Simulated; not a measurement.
# TiSi4Mo: one candidate of a structure search

The task: take a trial cell of TiSi4Mo to zero force and stress.

Method: DFT PBE, scalar-relativistic, plane waves, PAW.

### 1 The starting structure

The structure is orthorhombic, space group Cmmm (No. 65). The conventional cell has a = 4.749 Å, b = 8.250 Å, c = 4.749 Å, α = 90.00°, β = 90.00°, γ = 90.00°. Ti (site symmetry mmm) is surrounded by 10 Si at 2.75 Å. Around Si (site symmetry m2m) lie 5 Si at 2.74 to 2.76 Å and 3 Ti at 2.75 Å and 2 Mo at 2.75 Å. Si (site symmetry m2m) is surrounded by 5 Si at 2.74 to 2.76 Å and 2 Ti at 2.75 Å and 3 Mo at 2.75 Å. Around Mo (site symmetry mmm) lie 10 Si at 2.75 Å.

Coordinates:

```
CELL_PARAMETERS angstrom
2.37464 -4.12488 0.00000
2.37464 4.12488 0.00000
0.00000 0.00000 4.74929
ATOMIC_POSITIONS crystal
Ti 0.00000 0.00000 0.00000
Si 0.33300 0.66700 0.00000
Si 0.83300 0.16700 0.50000
Si 0.66700 0.33300 0.00000
Si 0.16700 0.83300 0.50000
Mo 0.50000 0.50000 0.50000
```

The start is an ordering of an alloy on its end members' structure types: elements ordered on the sites of the Si2Mo type, Ti/Mo on Mo (Cmmm, No. 65).

### 2 A first look at the guess

The input, input.yaml:

```yaml
crystal:
  lattice:
    - [2.37464427, -4.12488056, 0.0]
    - [2.37464427, 4.12488056, 0.0]
    - [0.0, 0.0, 4.74928854]
  atoms:
    - { symbol: Ti, position: [0.0, 0.0, 0.0] }
    - { symbol: Si, position: [0.333, 0.667, 0.0] }
    - { symbol: Si, position: [0.833, 0.167, 0.5] }
    - { symbol: Si, position: [0.667, 0.333, 0.0] }
    - { symbol: Si, position: [0.167, 0.833, 0.5] }
    - { symbol: Mo, position: [0.5, 0.5, 0.5] }
basis:
  ecutwfc: 420
kpoints:
  mp_grid: { grid: [4, 4, 4] }
hamiltonian:
  xc: pbe
scf:
  occupations: { method: gaussian, width: 0.1 }
  lower_state_search: "off"
output:
  forces: true
  stress: true
  eigenvalues: true
```

Run with:

```sh
$ dft run input.yaml --threads 1 --pin off --max-ram 2560MiB --backend cpu --events-out ev --progress --plain --runs-dir out
```

What it wrote, cut to the lines that bear on the results:

```text
Warning: RAYON_NUM_THREADS=1 ignored (pool sized by the plan → 1); use --threads N
[...]
Pseudopotentials: kind: paw
Pseudopotential: Ti, paw, valence charge 12, recommended cutoff 420 eV (normal), Ti.paw
Pseudopotential: Si, paw, valence charge 4, recommended cutoff 420 eV (normal), Si.paw
Pseudopotential: Mo, paw, valence charge 14, recommended cutoff 420 eV (normal), Mo.paw
Functional definition: PBE
[...]
Crystal: 6 atoms, lattice volume = 93.040 Å³
Basis set: ecut = 420 eV, 1797 PW (Γ), exchange–correlation on 64×64×64 points (8 copies of the dense FFT grid, shifted against one another)
Bands: 27, of which v1, the nominal top of the filled ones, is band 21 counted from 1 (20 counted from 0)
Symmetry: 8 space group operations
[...]
Free energy (F): -10001.104239 eV
[...]
E sigma→0 (E₀):  -10001.096622 eV
Entropy (-TS):   -0.015234 eV (-2.539 meV/atom)
Fermi energy:    12.040827 eV
[...]
--- Forces (eV/Å), atoms counted from 1 ---
  atom   1  Ti     0.00000000     0.00000000     0.00000000
  atom   2  Si     0.00000000     0.10454087     0.00000000
  atom   3  Si     0.00000000    -0.19894667     0.00000000
  atom   4  Si     0.00000000    -0.10454087     0.00000000
  atom   5  Si     0.00000000     0.19894667     0.00000000
  atom   6  Mo     0.00000000     0.00000000     0.00000000
[...]
--- Stress (GPa, compression-positive) ---
      -14.276472       0.000000       0.000000
        0.000000     -14.394447       0.000000
        0.000000       0.000000     -15.402537
  P = ⅓ Tr σ = -14.6912 GPa (-146.912 kbar)
--- Band table (eV; the first three rows and the last of 21) ---
[... band rows left out ...]
[...]
```

Wall time 3.6 s (1 thread of Intel Xeon Platinum 8375C at 2.90GHz (Ice Lake), shared host); peak memory 0.43 GiB.

Read-out: pressure -14.7 GPa, largest force 0.20 eV/Å, gap on this mesh none (metal). A cheap, loose relaxation comes first.

### 3 A loose first relaxation

input.yaml, as its differences from that of step 2:

```diff
@@ -25 +25,6 @@
   eigenvalues: true
+relax:
+  adjacent_minimum: "off"
+  f_tol: 0.04
+  max_steps: 70
+  cell: { stress_tol: 0.4 }
```

Run with:

```sh
$ dft run input.yaml --threads 1 --pin off --max-ram 2560MiB --backend cpu --events-out ev --progress --plain --runs-dir out
```

What it wrote:

```text
Warning: RAYON_NUM_THREADS=1 ignored (pool sized by the plan → 1); use --threads N
Engine: dft, x86_64-unknown-linux-gnu
[... 5 set-up lines as earlier in the session ...]
  parameter kappa = 0.804
  parameter beta = 0.06672455060314922
  exchange = pbe_x(kappa = kappa, mu = beta*pi^2/3)
  correlation = pbe_c(beta = beta)
Crystal: 6 atoms, lattice volume = 93.040 Å³
Basis set: ecut = 420 eV, 1797 PW (Γ), exchange–correlation on 64×64×64 points (8 copies of the dense FFT grid, shifted against one another)
Bands: 27, of which v1, the nominal top of the filled ones, is band 21 counted from 1 (20 counted from 0)
[... 1 set-up line as earlier in the session ...]
Space group: Cmmm (ITA 65), of the structure as read, at distance tolerance 4.5e-5 Å
k-points: 21 of 64
Non-local potential: Ti, projectors of the file, l = 0: 3, l = 1: 2, l = 2: 3, l = 3: 1
Non-local potential: Si, projectors of the file, l = 0: 2, l = 1: 2, l = 2: 2
Non-local potential: Mo, projectors of the file, l = 0: 3, l = 1: 2, l = 2: 2, l = 3: 1
PAW form: soft (Blöchl's): semilocal exchange-correlation on the pseudo side does not see the compensation charge
PAW one-centre angular grid: Ti, 590 points (default); XC on 64 Gauss nodes
PAW one-centre angular grid: Si, 110 points (default); XC on 64 Gauss nodes
PAW one-centre angular grid: Mo, 590 points (default); XC on 64 Gauss nodes
Initial density: superposition of atomic densities (neutral atoms: chi_scale 0, normalization atom), corrected by the library's trained network
Initial wavefunctions: pseudopotential atomic-orbital guess
Functional: x = pbe(κ = 0.804, μ = 0.2195149727645171), c = pbe(β = 0.06672455060314922)
SCF iter   1: F=—  HF=-10001.110841 eV  |F-HF|=—  |Δ(HF+E_count)|=         —  Δρ=7.59e-3  dr2=6.11e-2  ethr=1.77e-3  ⟨swp⟩=5.8  Hψ=2492  notcnv=0
preconditioner: auto → Kerker (q_TF=auto, 2.390 Å⁻¹)  [metal: Δε(μ)=0.064 eV  Ē_g=5.993 eV  σ=0.100 eV  W_gap=0.35  n_scr=20 (ndim 8)  ℏωp=19.6 eV  f_vac=0.000  D(μ)=2.72/eV (n_scr^D=20)]
SCF iter   2: F=—  HF=-10001.105390 eV  |F-HF|=—  |Δ(HF+E_count)|=   5.45e-3  Δρ=3.73e-3  dr2=1.24e-2  ethr=1.45e-4  ⟨swp⟩=1.2  Hψ=740  notcnv=0  defer=1
SCF iter   3: F=—  HF=-10001.104205 eV  |F-HF|=—  |Δ(HF+E_count)|=   1.18e-3  Δρ=6.91e-4  dr2=3.56e-4  ethr=2.95e-5  ⟨swp⟩=2.0  Hψ=690  notcnv=0  defer=1
SCF iter   4: F=—  HF=-10001.104184 eV  |F-HF|=—  |Δ(HF+E_count)|=   2.10e-5  Δρ=1.01e-4  dr2=7.76e-6  ethr=8.48e-7  ⟨swp⟩=2.4  Hψ=796  notcnv=0  defer=1
SCF iter   5: F=—  HF=-10001.104239 eV  |F-HF|=—  |Δ(HF+E_count)|=   5.50e-5  Δρ=2.17e-5  dr2=4.94e-7  ethr=1.85e-8  ⟨swp⟩=2.4  Hψ=865  notcnv=0  defer=1
SCF iter   6: F=-10001.104239 eV  HF=-10001.104239 eV  |F-HF|=4.65e-9  |Δ(HF+E_count)|=   1.39e-8  Δρ=3.93e-6  dr2=1.49e-8  ethr=2.38e-10  ⟨swp⟩=8.4  Hψ=2375  notcnv=0
SCF 1 converged in 6 iterations: F = -10001.104239 eV  dr2 = 1.49e-8
relax step   1: F+E_penalty+E_count = -10001.10423901 eV  Δ(F+E_penalty+E_count) = +0.000e0 eV  max|allowed force component| = 1.989e-1 eV/Å  Δτ_max = 0.0000 Å  P = -14.691 GPa  Ω = 93.040 Å³  (6 SCF iters, dr2 threshold 1.00e-7 eV, accepted)
Crystal: 6 atoms, lattice volume = 81.628 Å³
Basis set: ecut = 420 eV, 1601 PW (Γ), exchange–correlation on 64×64×64 points (8 copies of the dense FFT grid, shifted against one another)
Initial density: handed on by an earlier stage of this run
Initial wavefunctions: those handed on with the density
iter 1 solved again at ethr=2.20e-3 eV; its pass at ethr=3.10e-3 eV (dr2=9.24e-1 eV) is discarded
SCF iter   1: F=—  HF=-10001.692770 eV  |F-HF|=—  |Δ(HF+E_count)|=         —  Δρ=2.04e-2  dr2=9.30e-1  ethr=2.20e-3  ⟨swp⟩=1.1  Hψ=3028  notcnv=0
preconditioner: auto → Resta (q_TF=auto, 2.442 Å⁻¹)  ε∞=10.9  [insulator: Δε(μ)=0.122 eV  Ē_g=6.649 eV  σ=0.100 eV  W_gap=0.61  n_scr=20 (ndim 8)  ℏωp=21.0 eV  f_vac=0.000  D(μ)=1.76/eV (n_scr^D=8)  ε∞_Penn≈10.9]
SCF iter   2: F=—  HF=-10001.610993 eV  |F-HF|=—  |Δ(HF+E_count)|=   8.18e-2  Δρ=9.80e-3  dr2=2.19e-1  ethr=2.20e-3  ⟨swp⟩=2.1  Hψ=718  notcnv=0  defer=1
SCF iter   3: F=—  HF=-10001.585449 eV  |F-HF|=—  |Δ(HF+E_count)|=   2.55e-2  Δρ=9.01e-4  dr2=5.43e-4  ethr=5.20e-4  ⟨swp⟩=2.1  Hψ=728  notcnv=0  defer=1
SCF iter   4: F=—  HF=-10001.585661 eV  |F-HF|=—  |Δ(HF+E_count)|=   2.12e-4  Δρ=1.83e-4  dr2=2.10e-5  ethr=1.29e-6  ⟨swp⟩=2.6  Hψ=1074  notcnv=0  defer=5
SCF iter   5: F=—  HF=-10001.585660 eV  |F-HF|=—  |Δ(HF+E_count)|=   4.71e-7  Δρ=5.54e-5  dr2=3.16e-6  ethr=5.00e-8  ⟨swp⟩=2.6  Hψ=972  notcnv=0  defer=5
SCF iter   6: F=-10001.585659 eV  HF=-10001.585660 eV  |F-HF|=4.59e-8  |Δ(HF+E_count)|=   5.43e-7  Δρ=7.88e-6  dr2=6.66e-8  ethr=1.43e-9  ⟨swp⟩=7.8  Hψ=2609  notcnv=0
SCF 2 converged in 6 iterations: F = -10001.585659 eV  dr2 = 6.66e-8
relax step   2: F+E_penalty+E_count = -10001.58565949 eV  Δ(F+E_penalty+E_count) = -4.814e-1 eV  max|allowed force component| = 2.817e-1 eV/Å  Δτ_max = 0.0168 Å  P = +3.724 GPa  Ω = 81.628 Å³  energy of the carried Pulay correction = +2.374e-3 eV  (6 SCF iters, dr2 threshold 6.00e-7 eV, accepted)
Crystal: 6 atoms, lattice volume = 83.623 Å³
Basis set: ecut = 420 eV, 1645 PW (Γ), exchange–correlation on 64×64×64 points (8 copies of the dense FFT grid, shifted against one another)
iter 1 solved again at ethr=8.88e-5 eV; its pass at ethr=3.10e-3 eV (dr2=3.73e-2 eV) is discarded
SCF iter   1: F=—  HF=-10001.613292 eV  |F-HF|=—  |Δ(HF+E_count)|=         —  Δρ=4.14e-3  dr2=3.74e-2  ethr=8.88e-5  ⟨swp⟩=1.0  Hψ=2815  notcnv=0
preconditioner: auto → Kerker (q_TF=auto, 2.432 Å⁻¹)  [metal: Δε(μ)=0.025 eV  Ē_g=6.565 eV  σ=0.100 eV  W_gap=0.14  n_scr=20 (ndim 8)  ℏωp=20.7 eV  f_vac=0.000  D(μ)=2.51/eV (n_scr^D=20)]
SCF iter   2: F=—  HF=-10001.610144 eV  |F-HF|=—  |Δ(HF+E_count)|=   3.15e-3  Δρ=2.02e-3  dr2=9.65e-3  ethr=8.88e-5  ⟨swp⟩=1.0  Hψ=567  notcnv=0
SCF iter   3: F=—  HF=-10001.608975 eV  |F-HF|=—  |Δ(HF+E_count)|=   1.17e-3  Δρ=2.14e-4  dr2=4.91e-5  ethr=2.30e-5  ⟨swp⟩=1.8  Hψ=596  notcnv=0
SCF iter   4: F=—  HF=-10001.608968 eV  |F-HF|=—  |Δ(HF+E_count)|=   6.93e-6  Δρ=5.32e-5  dr2=2.20e-6  ethr=1.17e-7  ⟨swp⟩=2.3  Hψ=835  notcnv=0
iter 5 did not close the SCF: its close was put off for the readings that it lacked (scf_convergence_deferred on its scf_iter line)
SCF iter   5: F=-10001.608967 eV  HF=-10001.608967 eV  |F-HF|=1.47e-7  |Δ(HF+E_count)|=   2.19e-7  Δρ=1.31e-5  dr2=1.98e-7  ethr=5.23e-9  ⟨swp⟩=2.3  Hψ=920  notcnv=0
SCF iter   6: F=-10001.608967 eV  HF=-10001.608967 eV  |F-HF|=3.94e-9  |Δ(HF+E_count)|=   2.24e-8  Δρ=2.44e-6  dr2=6.75e-9  ethr=4.72e-10  ⟨swp⟩=2.8  Hψ=2063  notcnv=0
SCF 3 converged in 6 iterations: F = -10001.608967 eV  dr2 = 6.75e-9
relax step   3: F+E_penalty+E_count = -10001.60896745 eV  Δ(F+E_penalty+E_count) = -2.331e-2 eV  max|allowed force component| = 9.152e-2 eV/Å  Δτ_max = 0.0139 Å  P = -0.664 GPa  Ω = 83.623 Å³  energy of the carried Pulay correction = +1.937e-3 eV  (6 SCF iters, dr2 threshold 6.00e-7 eV, accepted)
Crystal: 6 atoms, lattice volume = 83.244 Å³
Basis set: ecut = 420 eV, 1629 PW (Γ), exchange–correlation on 64×64×64 points (8 copies of the dense FFT grid, shifted against one another)
iter 1 solved again at ethr=7.42e-6 eV; its pass at ethr=3.10e-3 eV (dr2=3.12e-3 eV) is discarded
SCF iter   1: F=—  HF=-10001.611045 eV  |F-HF|=—  |Δ(HF+E_count)|=         —  Δρ=1.21e-3  dr2=3.08e-3  ethr=7.42e-6  ⟨swp⟩=2.4  Hψ=2620  notcnv=0
preconditioner: auto → Kerker (q_TF=auto, 2.434 Å⁻¹)  [metal: Δε(μ)=0.082 eV  Ē_g=6.575 eV  σ=0.100 eV  W_gap=0.42  n_scr=20 (ndim 8)  ℏωp=20.8 eV  f_vac=0.000  D(μ)=2.11/eV (n_scr^D=20)]
SCF iter   2: F=—  HF=-10001.610703 eV  |F-HF|=—  |Δ(HF+E_count)|=   3.42e-4  Δρ=6.40e-4  dr2=8.79e-4  ethr=7.34e-6  ⟨swp⟩=1.0  Hψ=567  notcnv=0
SCF iter   3: F=—  HF=-10001.610544 eV  |F-HF|=—  |Δ(HF+E_count)|=   1.59e-4  Δρ=9.07e-5  dr2=1.43e-5  ethr=2.09e-6  ⟨swp⟩=2.3  Hψ=722  notcnv=0
SCF iter   4: F=—  HF=-10001.610526 eV  |F-HF|=—  |Δ(HF+E_count)|=   1.84e-5  Δρ=2.11e-5  dr2=2.89e-7  ethr=3.40e-8  ⟨swp⟩=2.0  Hψ=800  notcnv=0
iter 5 did not close the SCF: its close was put off for the readings that it lacked (scf_convergence_deferred on its scf_iter line)
SCF iter   5: F=-10001.610526 eV  HF=-10001.610526 eV  |F-HF|=1.03e-8  |Δ(HF+E_count)|=   2.63e-8  Δρ=4.85e-6  dr2=1.71e-8  ethr=6.88e-10  ⟨swp⟩=2.0  Hψ=895  notcnv=0
SCF iter   6: F=-10001.610526 eV  HF=-10001.610526 eV  |F-HF|=5.18e-10  |Δ(HF+E_count)|=   1.55e-9  Δρ=9.33e-7  dr2=7.98e-10  ethr=4.07e-11  ⟨swp⟩=2.2  Hψ=1704  notcnv=0
SCF 4 converged in 6 iterations: F = -10001.610526 eV  dr2 = 7.98e-10
relax step   4: F+E_penalty+E_count = -10001.61052560 eV  Δ(F+E_penalty+E_count) = -1.558e-3 eV  max|allowed force component| = 4.018e-2 eV/Å  Δτ_max = 0.0136 Å  P = +0.032 GPa  Ω = 83.244 Å³  energy of the carried Pulay correction = +2.019e-3 eV  (6 SCF iters, dr2 threshold 6.00e-7 eV, accepted)
Crystal: 6 atoms, lattice volume = 83.271 Å³
iter 1 solved again at ethr=3.13e-7 eV; its pass at ethr=3.10e-3 eV (dr2=1.31e-4 eV) is discarded
SCF iter   1: F=—  HF=-10001.610730 eV  |F-HF|=—  |Δ(HF+E_count)|=         —  Δρ=2.77e-4  dr2=1.32e-4  ethr=3.13e-7  ⟨swp⟩=2.1  Hψ=2471  notcnv=0
preconditioner: auto → Kerker (q_TF=auto, 2.434 Å⁻¹)  [metal: Δε(μ)=0.086 eV  Ē_g=6.573 eV  σ=0.100 eV  W_gap=0.45  n_scr=20 (ndim 8)  ℏωp=20.7 eV  f_vac=0.000  D(μ)=2.22/eV (n_scr^D=20)]
SCF iter   2: F=—  HF=-10001.610714 eV  |F-HF|=—  |Δ(HF+E_count)|=   1.66e-5  Δρ=1.49e-4  dr2=4.05e-5  ethr=3.13e-7  ⟨swp⟩=1.0  Hψ=567  notcnv=0
SCF iter   3: F=—  HF=-10001.610688 eV  |F-HF|=—  |Δ(HF+E_count)|=   2.53e-5  Δρ=2.21e-5  dr2=6.61e-7  ethr=9.63e-8  ⟨swp⟩=2.0  Hψ=757  notcnv=0
iter 4 did not close the SCF: its close was put off for the readings that it lacked (scf_convergence_deferred on its scf_iter line)
SCF iter   4: F=-10001.610688 eV  HF=-10001.610688 eV  |F-HF|=3.87e-9  |Δ(HF+E_count)|=   1.21e-7  Δρ=5.16e-6  dr2=1.53e-8  ethr=1.57e-9  ⟨swp⟩=2.0  Hψ=829  notcnv=0
iter 5 did not close the SCF: its close was put off for the readings that it lacked (scf_convergence_deferred on its scf_iter line)
SCF iter   5: F=-10001.610688 eV  HF=-10001.610688 eV  |F-HF|=6.95e-10  |Δ(HF+E_count)|=  6.88e-10  Δρ=1.13e-6  dr2=1.06e-9  ethr=3.64e-11  ⟨swp⟩=2.2  Hψ=877  notcnv=0
SCF iter   6: F=-10001.610688 eV  HF=-10001.610688 eV  |F-HF|=3.64e-12  |Δ(HF+E_count)|=  9.82e-11  Δρ=1.68e-7  dr2=1.56e-11  ethr=2.52e-12  ⟨swp⟩=1.1  Hψ=1436  notcnv=0
SCF 5 converged in 6 iterations: F = -10001.610688 eV  dr2 = 1.56e-11
relax step   5: F+E_penalty+E_count = -10001.61068824 eV  Δ(F+E_penalty+E_count) = -1.626e-4 eV  max|allowed force component| = 1.555e-4 eV/Å  Δτ_max = 0.0040 Å  P = -0.003 GPa  Ω = 83.271 Å³  energy of the carried Pulay correction = +2.014e-3 eV  (6 SCF iters, dr2 threshold 1.01e-7 eV, accepted)
Initial wavefunctions: pseudopotential atomic-orbital guess (no wavefunctions were taken with the density)
iter 1 solved again at ethr=1.13e-7 eV; its pass at ethr=3.10e-3 eV (dr2=4.73e-5 eV) is discarded
SCF iter   1: F=—  HF=-10001.609212 eV  |F-HF|=—  |Δ(HF+E_count)|=         —  Δρ=1.32e-4  dr2=1.84e-6  ethr=1.13e-7  ⟨swp⟩=3.0  Hψ=3966  notcnv=0
preconditioner: auto → Kerker (q_TF=auto, 2.434 Å⁻¹)  [metal: Δε(μ)=0.085 eV  Ē_g=6.573 eV  σ=0.100 eV  W_gap=0.45  n_scr=20 (ndim 8)  ℏωp=20.7 eV  f_vac=0.000  D(μ)=2.21/eV (n_scr^D=20)]
SCF iter   2: F=—  HF=-10001.609195 eV  |F-HF|=—  |Δ(HF+E_count)|=   1.62e-5  Δρ=6.88e-5  dr2=4.95e-7  ethr=4.39e-9  ⟨swp⟩=2.2  Hψ=1008  notcnv=0
iter 3 did not close the SCF: its close was put off for the readings that it lacked (scf_convergence_deferred on its scf_iter line)
SCF iter   3: F=-10001.609196 eV  HF=-10001.609196 eV  |F-HF|=6.01e-9  |Δ(HF+E_count)|=   7.58e-7  Δρ=4.96e-6  dr2=3.23e-9  ethr=1.18e-9  ⟨swp⟩=2.2  Hψ=988  notcnv=0
iter 4 did not close the SCF: its close was put off for the readings that it lacked (scf_convergence_deferred on its scf_iter line)
SCF iter   4: F=-10001.609196 eV  HF=-10001.609196 eV  |F-HF|=1.09e-10  |Δ(HF+E_count)|=   6.32e-9  Δρ=9.41e-7  dr2=5.04e-10  ethr=7.69e-12  ⟨swp⟩=2.0  Hψ=1008  notcnv=0
iter 5 did not close the SCF: its close was put off for the readings that it lacked (scf_convergence_deferred on its scf_iter line)
SCF iter   5: F=-10001.609196 eV  HF=-10001.609196 eV  |F-HF|=0.00e0  |Δ(HF+E_count)|=  9.28e-11  Δρ=1.54e-7  dr2=9.42e-12  ethr=1.20e-12  ⟨swp⟩=2.4  Hψ=762  notcnv=0
SCF iter   6: F=-10001.609196 eV  HF=-10001.609196 eV  |F-HF|=1.82e-12  |Δ(HF+E_count)|=  5.46e-12  Δρ=2.54e-8  dr2=4.07e-13  ethr=1.00e-12  ⟨swp⟩=2.1  Hψ=1425  notcnv=0
SCF 6 converged in 6 iterations: F = -10001.609196 eV  dr2 = 4.07e-13
relax step   6: F+E_penalty+E_count = -10001.60919625 eV  Δ(F+E_penalty+E_count) = +1.492e-3 eV  max|allowed force component| = 1.214e-4 eV/Å  Δτ_max = 0.0000 Å  P = -0.016 GPa  Ω = 83.271 Å³  stress off target by 2.16e-2 GPa  SCF on the basis re-selected at this cell (its energy is not comparable with the rows above)  (6 SCF iters)
basis re-selected at this cell: Δ(F+E_penalty+E_count) = +1.492e-3 eV, ΔP = -0.013 GPa vs the last step (what re-selecting the basis moved, of the pressure what is left beyond the Pulay correction that the steps carried, after the strain that the cell walked since its last selection, with what the two solves' SCF thresholds leave and, on support functions, any second-order correction that the steps lacked; it is no measure of the basis error at this ecutwfc). This SCF's stress stands 2.16e-2 GPa from its target on what of the cell is left free (relax.cell.stress_tol is 4.00e-1 GPa) and its largest allowed force component is 1.21e-4 eV/Å (relax.f_tol is 4.00e-2 eV/Å): within both
SCF converged after 6 iterations
Free energy (F): -10001.609196 eV
Harris-Foulkes:  -10001.609196 eV  (|F-HF|=1.82e-12)
Internal energy: -10001.598139 eV  (E = F + TS)
E sigma→0 (E₀):  -10001.603668 eV
Entropy (-TS):   -0.011057 eV (-1.843 meV/atom)
Fermi energy:    13.830005 eV
--- Per-component energies (eV) ---
  E_band       = -167.017600
  E_kinetic    = 887.803799
  E_local      = -2181.864549  (includes V_loc(G=0)·N_el)
  E_nonlocal   = 250.622775
  E_hartree    = 874.495811
  E_xc         = -509.092565
  E_vxc        = -548.064819  (∫ρ·V_xc dr)
  E_paw        = -6299.486354  (= ΣΔE_a)
  E_vpaw       = -324.506635  (= ΣTr[D̂ρ^β])
  E_aug_tail   = 0.000206  (compensation charges beyond the density's cutoff)
  E_ewald      = -3024.077262
  E_smearing   = -0.011057  (= −TS)
  E_closure    = 0.000000  (closes the sum)
  Σ components = -10001.609196   (vs F -10001.609196, Δ=0.00e0)
--- Forces (eV/Å), atoms counted from 1 ---
  atom   1  Ti    -0.00000000     0.00000000     0.00000000
  atom   2  Si     0.00000000     0.00012137    -0.00000000
  atom   3  Si     0.00000000    -0.00005088     0.00000000
  atom   4  Si     0.00000000    -0.00012137     0.00000000
  atom   5  Si     0.00000000     0.00005088    -0.00000000
  atom   6  Mo    -0.00000000     0.00000000     0.00000000
  max |Σ_I F_I| component: 1.36e-20 eV/Å
--- Stress (GPa, compression-positive) ---
       -0.018081       0.000000      -0.000000
        0.000000      -0.009579      -0.000000
       -0.000000      -0.000000      -0.021600
  P = ⅓ Tr σ = -0.0164 GPa (-0.164 kbar)
--- Band table (eV; the first three rows and the last of 21) ---
  k-point 0: bands = ["-46.7898", "-42.2669", "-20.9417", "-20.9175", "-20.9153", "-18.6012", "-18.6002", "-18.5929", "1.1448", "5.8298", "8.0563", "8.5139", "8.7049", "8.9889", "10.3491", "10.5639", "11.4311", "12.1196", "12.2657", "12.7390", "13.0440", "15.2979", "16.8890", "16.9369", "16.9883", "17.2317", "17.3421"]
  k-point 1: bands = ["-46.7898", "-42.2669", "-20.9413", "-20.9175", "-20.9162", "-18.6028", "-18.6000", "-18.5977", "1.6027", "4.7177", "8.4182", "8.5748", "9.0404", "9.0618", "9.9502", "11.2155", "11.7650", "11.9767", "12.0463", "12.6640", "13.0253", "13.9316", "16.5691", "16.7173", "17.2362", "17.3264", "17.3835"]
  k-point 2: bands = ["-46.7897", "-42.2668", "-20.9408", "-20.9196", "-20.9149", "-18.6045", "-18.6025", "-18.5998", "2.8085", "2.9918", "8.9098", "9.0949", "9.1965", "9.6075", "9.9150", "9.9290", "11.7765", "11.8535", "12.2437", "12.6664", "12.8769", "12.9932", "16.7592", "17.2397", "17.3681", "17.5007", "17.6709"]
  k-point 20: bands = ["-46.7895", "-42.2666", "-20.9496", "-20.9188", "-20.9167", "-18.6075", "-18.6061", "-18.6017", "4.0451", "4.2608", "5.7382", "6.3110", "9.5801", "9.6556", "9.9789", "10.0010", "12.1668", "12.3598", "13.2659", "13.7711", "13.7774", "14.4636", "14.5617", "15.5943", "15.6827", "16.4900", "16.6714"]
--- Relaxed structure (5 steps of the walk, 5 accepted, 1 SCFs on fresh bases) ---
  F+E_penalty+E_count = -10001.60919625 eV   max|allowed force component| = 1.214e-4 eV/Å   (the final SCF, on the basis selected at the relaxed cell)
  cell:  # Å, volume = 83.2707 Å³
    - [2.2798286299829, -4.014301329376319, 0.0]
    - [2.2798286299829, 4.014301329376319, 0.0]
    - [0.0, 0.0, 4.549354620201623]
  atoms:
    - { symbol: Ti, position: [4.928334393785017e-20, -4.928334393785018e-20, 0.0] }
    - { symbol: Si, position: [0.3291463337487237, 0.6708536662512762, 0.0] }
    - { symbol: Si, position: [0.8345787372532923, 0.16542126274670754, 0.49999999999999994] }
    - { symbol: Si, position: [0.6708536662512762, 0.3291463337487237, 0.0] }
    - { symbol: Si, position: [0.16542126274670754, 0.8345787372532923, 0.49999999999999994] }
    - { symbol: Mo, position: [0.49999999999999994, 0.49999999999999994, 0.49999999999999994] }
```

It took 27 s on 1 thread of Intel Xeon Platinum 8375C at 2.90GHz (Ice Lake), shared host; peak memory 0.46 GiB.

Relaxation path:

```
step  energy from step 1 (eV/cell)  largest force component (eV/Å)  pressure (GPa)  volume (Å³)
   1                        0.0000                          0.1989          -14.69        93.04
   2                       -0.4814                          0.2817            3.72        81.63
   3                       -0.5047                          0.0915           -0.66        83.62
   4                       -0.5063                          0.0402            0.03        83.24
   5                       -0.5064                          0.0002            0.00        83.27
   6                       -0.5050                          0.0001           -0.02        83.27
```

Step 1 is the start. Step 6 repeats the geometry before it on a plane-wave basis chosen anew for that cell, so its energy need not be comparable with the rows above.

Lengths and angles in the start's conventional setting:

|  | before | after | change |
| --- | --- | --- | --- |
| a (Å) | 4.749 | 4.560 | -4.0 % |
| b (Å) | 8.250 | 8.029 | -2.7 % |
| c (Å) | 4.749 | 4.549 | -4.2 % |
| volume (Å³/atom) | 15.51 | 13.88 | -10.5 % |
| shortest distance (Å) | 2.741 | 2.610 | -4.8 % |
| space group (0.01 Å) | Cmmm | Cmmm | same |

Forces and stress were held to the start's 8 operations: a distortion of lower symmetry was not tested.

[end of part 1 of 2]
